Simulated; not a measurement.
**C2H8GeS: vertical energies of changing the electron count in Python**

What does it cost to change the electron count of C2H8GeS? Aim: vertical energies of changing the electron count, for C2H8GeS, run from a script. SMILES: CS[CH2][GeH3].

Program: an electronic-structure code, driven from Python. Level of theory: PBE+D3(BJ)/def2-SVPD. These are calculated values, not measurements.

## (1) The system

Bond lengths: C1–S2 1.780 Å, S2–C3 1.815 Å, C3–Ge4 2.016 Å, C1–H5 1.120 Å, C1–H6 1.183 Å, C1–H7 1.090 Å, C3–H8 1.138 Å, C3–H9 1.062 Å, Ge4–H10 1.492 Å, Ge4–H11 1.555 Å, Ge4–H12 1.543 Å. Angles (14 of 19 angles, heavy atoms first): C1–S2–C3 93.5°, S2–C3–Ge4 109.3°, S2–C1–H5 112.7°, S2–C1–H6 108.3°, S2–C1–H7 113.3°, S2–C3–H8 107.2°, S2–C3–H9 113.0°, Ge4–C3–H8 103.6°, Ge4–C3–H9 114.1°, C3–Ge4–H10 109.6°, C3–Ge4–H11 105.4°, C3–Ge4–H12 107.0°, H5–C1–H6 104.3°, H5–C1–H7 110.9°.

The script holds or builds the structure itself.

## (2) The script

The input, ip_c2h8ges.py:

```python
"""Vertical ionisation energy and electron affinity of C2H8GeS."""

import dft as az

params = {
    "basis_set": "def2-SVPD",
    "functional": "PBE",
    "dispersion": "d3bj",
}


def total_energy(molecule, charge=0, unpaired=0):
    calc = (
        molecule.calculation()
        .basis(gaussian=params["basis_set"])
        .functional(params["functional"], dispersion=params["dispersion"])
        .scf(lower_state_search="light")
    )
    if charge:
        calc = calc.charge(charge)
    if unpaired:
        calc = calc.spin("collinear", total=unpaired)
    report = calc.run(threads=1).report
    if report["published_state_doubts"]:
        print("  doubts:", report["published_state_doubts"])
    return report["free_energy_ev"]

geometry_ang = [
    ("C", (-1.3916, 1.2248, -0.3799)),
    ("S", (-0.232, 1.3021, 0.9679)),
    ("C", (0.0554, -0.4902, 0.9678)),
    ("Ge", (1.5323, -0.9283, -0.3319)),
    ("H", (-2.3198, 0.6542, -0.1194)),
    ("H", (-1.7757, 2.3216, -0.6036)),
    ("H", (-0.9533, 0.8529, -1.3055)),
    ("H", (0.5009, -0.759, 1.9797)),
    ("H", (-0.8331, -1.0523, 0.8188)),
    ("H", (2.7336, -0.1003, -0.0217)),
    ("H", (0.942, -0.6419, -1.7413)),
    ("H", (1.8182, -2.4386, -0.1969)),
]
c2h8ges = az.Crystal.molecule()
for symbol, xyz in geometry_ang:
    c2h8ges = c2h8ges.atom(symbol, xyz)

# delta-SCF style differences, no relaxation
parent = total_energy(c2h8ges, 0, 0)
cation = total_energy(c2h8ges, 1, 1)
print(f"E(N)   = {parent:.5f} eV")
print(f"E(N-1) = {cation:.5f} eV  (1 unpaired)")
print(f"vertical ionisation energy {cation - parent:.3f} eV")
anion = total_energy(c2h8ges, -1, 1)
print(f"E(N+1) = {anion:.5f} eV  (1 unpaired)")
print(f"vertical electron affinity {parent - anion:.3f} eV" + ("" if anion < parent else " (unbound in this basis)"))
print(f"fundamental gap IP - EA = {cation + anion - 2 * parent:.3f} eV")
```

## (3) Running it

Run with:

```
python ip_c2h8ges.py
```

The program printed:

```text
E(N)   = -69529.40727 eV
E(N-1) = -69521.33277 eV  (1 unpaired)
vertical ionisation energy 8.075 eV
E(N+1) = -69528.20667 eV  (1 unpaired)
vertical electron affinity -1.201 eV (unbound in this basis)
fundamental gap IP - EA = 9.275 eV
```

Wall time 83 s (1 thread of Arm Neoverse V1, shared host); peak memory 0.63 GiB.

Lines on the test bed's own set-up are left out of the output.

## (4) The engine's runs

From the records of these 3 runs:

```tsv
run	system	unpaired or total moment	energy (eV)	<S²>	SCF cycles	CPU time (s)
1	C2H8GeS	not set	-69529.4073	0.00	18	6.2
2	C2H8GeS, charge +1	1	-69521.3328	0.75	29	15
3	C2H8GeS, charge -1	1	-69528.2067	0.75	88	62
```

Totals carry meaning only in balanced differences at one level of theory.

## (5) Outcome

```
                  quantity      value
vertical ionisation energy   8.075 eV
vertical electron affinity  -1.201 eV
             runs compared          3
```

What this shows: The ionisation energy is a difference of two total energies at the neutral geometry. The added electron isn't bound in this basis, so the negative affinity reflects the basis as much as the molecule. At this unrelaxed geometry removing an electron costs 8.07 eV and an added one is unbound in this basis (by 1.20 eV). The geometry is a force-field or estimated start, not a minimum of this method, and the basis set is short of its limit. All parts are taken at fixed geometry, without zero-point energy. At an unrelaxed start these energies can be a whole eV from those at the minimum, and a small affinity can change sign. A negative electron affinity means that the anion is unbound here; its size hangs on the basis and tends to about zero as the basis grows, and so does its part in any gap built on it.
